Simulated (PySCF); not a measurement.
# C7H8O: a tour of settings

Aim: see how C7H8O (`C=C(C)c1ccoc1`) answers to the choice of functional, basis, grid and SCF options, and what happens with inputs that are wrong on purpose.

The runs use PySCF 2.14.0, with density-fitted response routines of our own; the level of theory stands in each step. All values are computed, except where a source is named. Atoms are numbered from 0 throughout.

## (1) The starting structure

16 atoms, charge 0, multiplicity 1; geometry from: GFN2-xTB.

Bonds of the start (Å): C0–C1 1.33, C1–C2 1.50, C1–C3 1.46, C3–C4 1.43, C4–C5 1.36, C5–O6 1.34, O6–C7 1.34, C7–C3 1.37, C0–H8 1.08, C0–H9 1.08, C2–H10 1.09, C2–H11 1.09, C2–H12 1.09, C4–H13 1.07, C5–H14 1.07, C7–H15 1.07.

## (2) Nuclear shieldings: PBE0/pcSseg-1

What the job is given:

```
{"job": {"kind": "nmr", "xc": "PBE0", "basis": "pcSseg-1", "pop": true}, "charge": 0, "multiplicity": 1}
C     -1.449471     0.354539    -1.465469
C     -0.973296     0.031911    -0.266104
C     -1.881114    -0.336737     0.870622
C      0.453709     0.013957     0.025083
C      1.539999     0.315728    -0.852006
C      2.673207     0.159373    -0.123241
O      2.384393    -0.214748     1.135127
C      1.047678    -0.300952     1.219559
H     -2.507126     0.363625    -1.666598
H     -0.807993     0.619667    -2.286625
H     -1.736021     0.346404     1.706407
H     -1.660347    -1.345273     1.217649
H     -2.921666    -0.293618     0.560150
H      1.480582     0.607446    -1.879539
H      3.708639     0.278792    -0.374152
H      0.641228    -0.591169     2.167727
```

Method: GIAO PBE0/pcSseg-1 NMR shielding, non-relativistic, gas phase.

Command:

```sh
$ OMP_NUM_THREADS=1 python probes_run.py task.json out
```

One launch serves the whole session: the jobs run in the order shown.

Standard output:

```text
coarse grid: 13648 points
cycle   1  E = -346.1756311751  dE =  1.457e+00  |g| = 4.918e-01  |ddm| = 3.897e+00
cycle   2  E = -346.1590358514  dE =  1.660e-02  |g| = 5.787e-01  |ddm| = 9.880e-01
cycle   3  E = -346.2321994864  dE = -7.316e-02  |g| = 8.410e-02  |ddm| = 5.314e-01
cycle   4  E = -346.2336231698  dE = -1.424e-03  |g| = 3.584e-02  |ddm| = 1.064e-01
cycle   5  E = -346.2339146155  dE = -2.914e-04  |g| = 1.319e-02  |ddm| = 4.297e-02
cycle   6  E = -346.2339496606  dE = -3.505e-05  |g| = 4.236e-03  |ddm| = 1.376e-02
cycle   7  E = -346.2339535091  dE = -3.849e-06  |g| = 8.298e-04  |ddm| = 4.295e-03
final grid: 132640 points
cycle   8  E = -346.2926084655  dE = -3.355e-05  |g| = 1.239e-02  |ddm| = 4.949e-02
cycle   9  E = -346.2925596997  dE =  4.877e-05  |g| = 2.011e-02  |ddm| = 2.600e-02
cycle  10  E = -346.2926382506  dE = -7.855e-05  |g| = 2.920e-03  |ddm| = 1.767e-02
cycle  11  E = -346.2926402310  dE = -1.980e-06  |g| = 3.401e-04  |ddm| = 2.659e-03
cycle  12  E = -346.2926402497  dE = -1.872e-08  |g| = 1.703e-04  |ddm| = 4.322e-04
cycle  13  E = -346.2926402571  dE = -7.344e-09  |g| = 2.521e-05  |ddm| = 2.004e-04
cycle  14  E = -346.2926402572  dE = -9.925e-11  |g| = 1.643e-05  |ddm| = 4.149e-05
converged SCF energy = -346.2926402572

GIAO shielding tensors (ppm)
atom      isotropic    diamagn.    paramagn.     s11        s22        s33       span
  0 C       70.840     254.387    -183.547    -27.322     88.673    151.169    178.491
  1 C       44.540     258.542    -214.002    -74.302     42.624    165.299    239.601
  2 C      163.416     247.532     -84.116    147.658    155.141    187.450     39.793
  3 C       52.469     256.558    -204.088    -18.102     33.022    142.488    160.589
  4 C       72.525     251.037    -178.513    -17.387     72.907    162.053    179.440
  5 C       38.629     254.820    -216.192    -38.984     48.973    105.896    144.880
  6 O       40.010     398.690    -358.680    -95.676    -43.254    258.961    354.636
  7 C       42.822     254.367    -211.545    -25.111     45.866    107.711    132.822
  8 H       26.397      30.458      -4.061     24.248     24.536     30.407      6.158
  9 H       26.052      33.210      -7.158     23.095     24.502     30.560      7.464
 10 H       29.545      29.973      -0.427     25.530     28.436     34.670      9.139
 11 H       29.544      29.965      -0.421     25.542     28.416     34.674      9.132
 12 H       29.668      29.163       0.505     25.314     28.746     34.943      9.630
 13 H       24.748      33.279      -8.531     22.023     24.935     27.286      5.263
 14 H       24.254      29.745      -5.490     21.322     25.425     26.016      4.694
 15 H       24.251      33.022      -8.771     20.668     24.273     27.811      7.143
```

Wall time 26 s (1 thread of Arm Neoverse V1, shared host); peak memory 0.79 GiB.

Shifts follow as δ = σ(reference) − σ, with reference shieldings (ppm) from runs at the same level and on the same kind of geometry: ¹H TMS 31.72, ¹³C TMS 186.9, ¹⁷O H2O 336.1. The references are single molecules in the gas phase, so shifts against H2O, NH3, PH3, H3PO4 or CFCl3 are not on the usual liquid scales and can be off by tens of ppm. Atoms listed in one row are averaged.

```tsv
atoms	environment	σ (ppm)	δ (ppm)	δ scaled to CDCl3
C5	aromatic CH next to the ring oxygen	38.6	148.3	142.8
C7	aromatic CH next to the ring oxygen	42.8	144.1	138.7
C1	fully substituted alkene carbon	44.5	142.4	137.1
C3	substituted aromatic carbon	52.5	134.5	129.3
C0	terminal =CH2 carbon	70.8	116.1	111.4
C4	aromatic CH	72.5	114.4	109.7
C2	allylic methyl carbon	163.4	23.5	21.0
H15	hydrogen on an aromatic CH next to the ring oxygen	24.25	7.47	7.14
H14	hydrogen on an aromatic CH next to the ring oxygen	24.25	7.46	7.14
H13	hydrogen on an aromatic CH	24.75	6.97	6.68
H9	hydrogen on a terminal =CH2 carbon	26.05	5.66	5.45
H8	hydrogen on a terminal =CH2 carbon	26.40	5.32	5.12
H10, H11, H12	hydrogen on an allylic methyl carbon	29.59	2.13	2.11
O6	aromatic ring oxygen	40.0	296.1	–
```

The scaled column applies a straight-line fit of computed shieldings to shifts measured in CDCl3 (root-mean-square error 0.16 ppm for H, 1.9 ppm for C).

The run also stored atomic charges by several schemes (e):

```tsv
atoms	Mulliken	IAO	Hirshfeld	ESP fit
C0	-0.05	-0.34	-0.11	-0.56
C1	-0.37	0.03	0.01	0.23
C2	-0.15	-0.43	-0.12	-0.48
C3	-0.18	-0.06	-0.04	0.01
C4	-0.16	-0.22	-0.09	-0.41
C5	0.19	0.01	0.01	0.06
O6	-0.36	-0.23	-0.06	-0.19
C7	0.21	-0.01	0.01	-0.01
```

Mayer bond orders: C0–C1 1.99, C1–C2 1.08, C1–C3 0.99, C3–C4 1.26, C4–C5 1.63, C5–O6 1.07, O6–C7 1.07, C7–C3 1.59.

Ring of atoms C3, C4, C5, O6, C7: NICS(0) -11.1, NICS(1) -9.8, NICS(1)zz -24.6 ppm (means of both faces).

## (3) Excited states and response: r2SCAN/def2-SVPD

Same as in step 2 but for these lines:

```diff
@@ -1,2 +1,2 @@
-{"job": {"kind": "nmr", "xc": "PBE0", "basis": "pcSseg-1", "pop": true}, "charge": 0, "multiplicity": 1}
+{"job": {"kind": "uv", "xc": "r2SCAN", "basis": "def2-SVPD", "nstates": 25, "ntriplets": 5, "tda": false, "scf": {"diis": false, "damp": 0.9, "max_cycle": 91}}, "charge": 0, "multiplicity": 1}
 C     -1.449471     0.354539    -1.465469
```

Level: TDDFT r2SCAN/def2-SVPD, vertical, gas phase, core orbitals frozen in the response.

Standard output:

```text
damping 0.90 in the first 6 cycles
final grid: 132640 points
cycle   1  E = -346.2201540383  dE =  1.087e+00  |g| = 5.526e-01  |ddm| = 1.028e+01
cycle   2  E = -346.2515468197  dE = -3.139e-02  |g| = 4.259e-01  |ddm| = 3.346e-01
cycle   3  E = -346.2698773141  dE = -1.833e-02  |g| = 3.315e-01  |ddm| = 2.652e-01
cycle   4  E = -346.2808332544  dE = -1.096e-02  |g| = 2.605e-01  |ddm| = 2.135e-01
cycle   5  E = -346.2875068697  dE = -6.674e-03  |g| = 2.066e-01  |ddm| = 1.742e-01
cycle   6  E = -346.2841035903  dE =  3.403e-03  |g| = 2.455e-01  |ddm| = 1.415e+00
cycle   7  E = -346.2672082011  dE =  1.690e-02  |g| = 3.647e-01  |ddm| = 1.263e+00
cycle   8  E = -346.2115333278  dE =  5.567e-02  |g| = 5.998e-01  |ddm| = 1.767e+00
cycle   9  E = -345.9712332560  dE =  2.403e-01  |g| = 1.121e+00  |ddm| = 2.932e+00
cycle  10  E = -344.9893479369  dE =  9.819e-01  |g| = 2.133e+00  |ddm| = 6.128e+00
[... 71 cycles left out ...]
cycle  82  E = 45.9694751305  dE = -1.242e+01  |g| = 2.082e+01  |ddm| = 6.406e+02
cycle  83  E = 58.3931012099  dE =  1.242e+01  |g| = 1.783e+01  |ddm| = 6.406e+02
cycle  84  E = 45.9694751305  dE = -1.242e+01  |g| = 2.082e+01  |ddm| = 6.406e+02
cycle  85  E = 58.3931012099  dE =  1.242e+01  |g| = 1.783e+01  |ddm| = 6.406e+02
cycle  86  E = 45.9694751306  dE = -1.242e+01  |g| = 2.082e+01  |ddm| = 6.406e+02
cycle  87  E = 58.3931012099  dE =  1.242e+01  |g| = 1.783e+01  |ddm| = 6.406e+02
cycle  88  E = 45.9694751306  dE = -1.242e+01  |g| = 2.082e+01  |ddm| = 6.406e+02
cycle  89  E = 58.3931012099  dE =  1.242e+01  |g| = 1.783e+01  |ddm| = 6.406e+02
cycle  90  E = 45.9694751306  dE = -1.242e+01  |g| = 2.082e+01  |ddm| = 6.406e+02
cycle  91  E = 58.3931012099  dE =  1.242e+01  |g| = 1.783e+01  |ddm| = 6.406e+02
SCF not converged, last energy = 58.3931012099
```

It took 6.3 min on 1 thread of Arm Neoverse V1, shared host; peak memory 0.6 GiB.

Diagnosis: The SCF swings between two densities 12.42 Eh apart: plain iteration without DIIS overshoots. Cure: turn DIIS on. Numbers printed on the way are no properties of the molecule.

## (4) NMR shieldings: PBE0/6-31++G**

Same as in step 3 but for these lines:

```diff
@@ -1,2 +1,2 @@
-{"job": {"kind": "uv", "xc": "r2SCAN", "basis": "def2-SVPD", "nstates": 25, "ntriplets": 5, "tda": false, "scf": {"diis": false, "damp": 0.9, "max_cycle": 91}}, "charge": 0, "multiplicity": 1}
+{"job": {"kind": "nmr", "xc": "PBE0", "basis": "6-31++G**", "pop": true}, "charge": 0, "multiplicity": 1}
 C     -1.449471     0.354539    -1.465469
```

Method: GIAO PBE0/6-31++G** NMR shielding, non-relativistic, gas phase.

Standard output:

```text
coarse grid: 13648 points
cycle   1  E = -346.3630787137  dE =  1.463e+00  |g| = 4.782e-01  |ddm| = 9.301e+00
cycle   2  E = -346.3463542333  dE =  1.672e-02  |g| = 5.618e-01  |ddm| = 1.078e+01
cycle   3  E = -346.4202989555  dE = -7.394e-02  |g| = 8.153e-02  |ddm| = 7.983e+00
cycle   4  E = -346.4216927664  dE = -1.394e-03  |g| = 3.545e-02  |ddm| = 5.058e-01
cycle   5  E = -346.4219871699  dE = -2.944e-04  |g| = 1.323e-02  |ddm| = 1.937e-01
cycle   6  E = -346.4220231292  dE = -3.596e-05  |g| = 4.094e-03  |ddm| = 5.861e-02
cycle   7  E = -346.4220268523  dE = -3.723e-06  |g| = 8.783e-04  |ddm| = 4.047e-02
final grid: 132640 points
cycle   8  E = -346.3511993729  dE = -3.715e-05  |g| = 1.137e-02  |ddm| = 4.570e-01
cycle   9  E = -346.3511596434  dE =  3.973e-05  |g| = 1.796e-02  |ddm| = 2.001e-01
cycle  10  E = -346.3512273769  dE = -6.773e-05  |g| = 2.988e-03  |ddm| = 1.244e-01
cycle  11  E = -346.3512295188  dE = -2.142e-06  |g| = 3.006e-04  |ddm| = 8.703e-03
cycle  12  E = -346.3512295337  dE = -1.484e-08  |g| = 1.676e-04  |ddm| = 1.904e-03
cycle  13  E = -346.3512295409  dE = -7.164e-09  |g| = 2.801e-05  |ddm| = 1.862e-03
cycle  14  E = -346.3512295410  dE = -1.137e-10  |g| = 1.922e-05  |ddm| = 3.019e-04
converged SCF energy = -346.3512295410

GIAO shielding tensors (ppm)
atom      isotropic    diamagn.    paramagn.     s11        s22        s33       span
  0 C       91.418     231.423    -140.005      5.015    105.365    163.874    158.859
  1 C       64.313     302.554    -238.242    -42.442     60.242    175.138    217.580
  2 C      175.473     232.600     -57.127    159.726    168.639    198.054     38.328
  3 C       71.444     239.550    -168.106      7.908     50.870    155.553    147.644
  4 C       92.780     257.875    -165.095     11.427     92.475    174.439    163.012
  5 C       60.287     254.857    -194.571     -9.199     68.379    121.680    130.879
  6 O       73.985     382.006    -308.021    -50.491      1.583    270.864    321.356
  7 C       63.754     255.856    -192.103      2.757     64.713    123.792    121.035
  8 H       26.663      25.475       1.188     24.694     24.838     30.457      5.763
  9 H       26.264      32.377      -6.113     23.281     25.093     30.418      7.137
 10 H       29.703      28.884       0.819     25.751     28.583     34.777      9.027
 11 H       29.702      28.874       0.828     25.764     28.563     34.780      9.016
 12 H       29.857      28.605       1.252     25.462     29.305     34.805      9.343
 13 H       24.777      30.713      -5.936     22.166     24.601     27.562      5.396
 14 H       24.225      26.696      -2.472     21.369     25.522     25.784      4.415
 15 H       24.244      30.257      -6.013     20.689     23.928     28.114      7.425
```

Wall time 29 s (1 thread of Arm Neoverse V1, shared host); peak memory 0.77 GiB.

Key values: δ C5 138.2, C7 134.7, C1 134.2, C3 127.0, H14 7.63, H15 7.61 ppm.

## (5) NMR shieldings: PBE0/6-311G**

Same as in step 4 but for these lines:

```diff
@@ -1,2 +1,2 @@
-{"job": {"kind": "nmr", "xc": "PBE0", "basis": "6-31++G**", "pop": true}, "charge": 0, "multiplicity": 1}
+{"job": {"kind": "nmr", "xc": "PBE0", "basis": "6-311G**", "pop": false}, "charge": 0, "multiplicity": 1}
 C     -1.449471     0.354539    -1.465469
```

Method: GIAO PBE0/6-311G** NMR shielding, non-relativistic, gas phase.

Standard output:

```text
coarse grid: 13648 points
cycle   1  E = -346.3577174524  dE =  1.465e+00  |g| = 5.093e-01  |ddm| = 3.425e+00
cycle   2  E = -346.3396378091  dE =  1.808e-02  |g| = 6.034e-01  |ddm| = 8.642e-01
cycle   3  E = -346.4174919101  dE = -7.785e-02  |g| = 8.691e-02  |ddm| = 4.877e-01
cycle   4  E = -346.4189123585  dE = -1.420e-03  |g| = 3.940e-02  |ddm| = 8.947e-02
cycle   5  E = -346.4192619706  dE = -3.496e-04  |g| = 1.372e-02  |ddm| = 3.789e-02
cycle   6  E = -346.4193011779  dE = -3.921e-05  |g| = 4.412e-03  |ddm| = 1.262e-02
cycle   7  E = -346.4193054704  dE = -4.293e-06  |g| = 7.302e-04  |ddm| = 3.998e-03
final grid: 132640 points
cycle   8  E = -346.4154439491  dE = -4.819e-05  |g| = 1.184e-02  |ddm| = 5.013e-02
cycle   9  E = -346.4154040229  dE =  3.993e-05  |g| = 1.856e-02  |ddm| = 2.124e-02
cycle  10  E = -346.4154699012  dE = -6.588e-05  |g| = 3.010e-03  |ddm| = 1.462e-02
cycle  11  E = -346.4154719387  dE = -2.037e-06  |g| = 3.882e-04  |ddm| = 2.325e-03
cycle  12  E = -346.4154719592  dE = -2.053e-08  |g| = 2.209e-04  |ddm| = 4.101e-04
cycle  13  E = -346.4154719715  dE = -1.229e-08  |g| = 2.549e-05  |ddm| = 2.098e-04
cycle  14  E = -346.4154719716  dE = -1.189e-10  |g| = 1.422e-05  |ddm| = 3.568e-05
converged SCF energy = -346.4154719716

GIAO shielding tensors (ppm)
atom      isotropic    diamagn.    paramagn.     s11        s22        s33       span
  0 C       76.291     252.373    -176.082    -19.935     94.789    154.020    173.955
  1 C       48.693     255.709    -207.016    -68.209     47.247    167.042    235.251
  2 C      167.000     246.445     -79.446    151.109    158.721    191.169     40.060
  3 C       56.738     256.531    -199.793    -12.887     37.979    145.121    158.009
  4 C       77.339     253.532    -176.193    -11.800     78.452    165.367    177.167
  5 C       44.042     257.298    -213.256    -32.357     54.675    109.809    142.166
  6 O       45.106     393.922    -348.816    -93.377    -33.529    262.223    355.600
  7 C       48.097     257.518    -209.421    -18.584     51.646    111.229    129.812
  8 H       26.839      31.265      -4.426     24.723     25.048     30.745      6.022
  9 H       26.477      33.230      -6.753     23.612     25.006     30.812      7.199
 10 H       29.931      30.486      -0.555     26.008     28.935     34.851      8.843
 11 H       29.930      30.479      -0.549     26.020     28.915     34.855      8.834
 12 H       30.055      30.168      -0.113     25.766     29.391     35.007      9.241
 13 H       25.114      32.952      -7.837     22.483     24.859     28.001      5.519
 14 H       24.577      29.892      -5.316     21.676     25.798     26.256      4.580
 15 H       24.537      32.803      -8.266     21.091     24.156     28.363      7.273
```

It took 26 s on 1 thread of Arm Neoverse V1, shared host; peak memory 0.84 GiB.

This run: δ C5 146.3, C7 142.3, C1 141.7, C3 133.6, H15 7.54, H14 7.50 ppm.

(Part 1 of 2 ends here.)
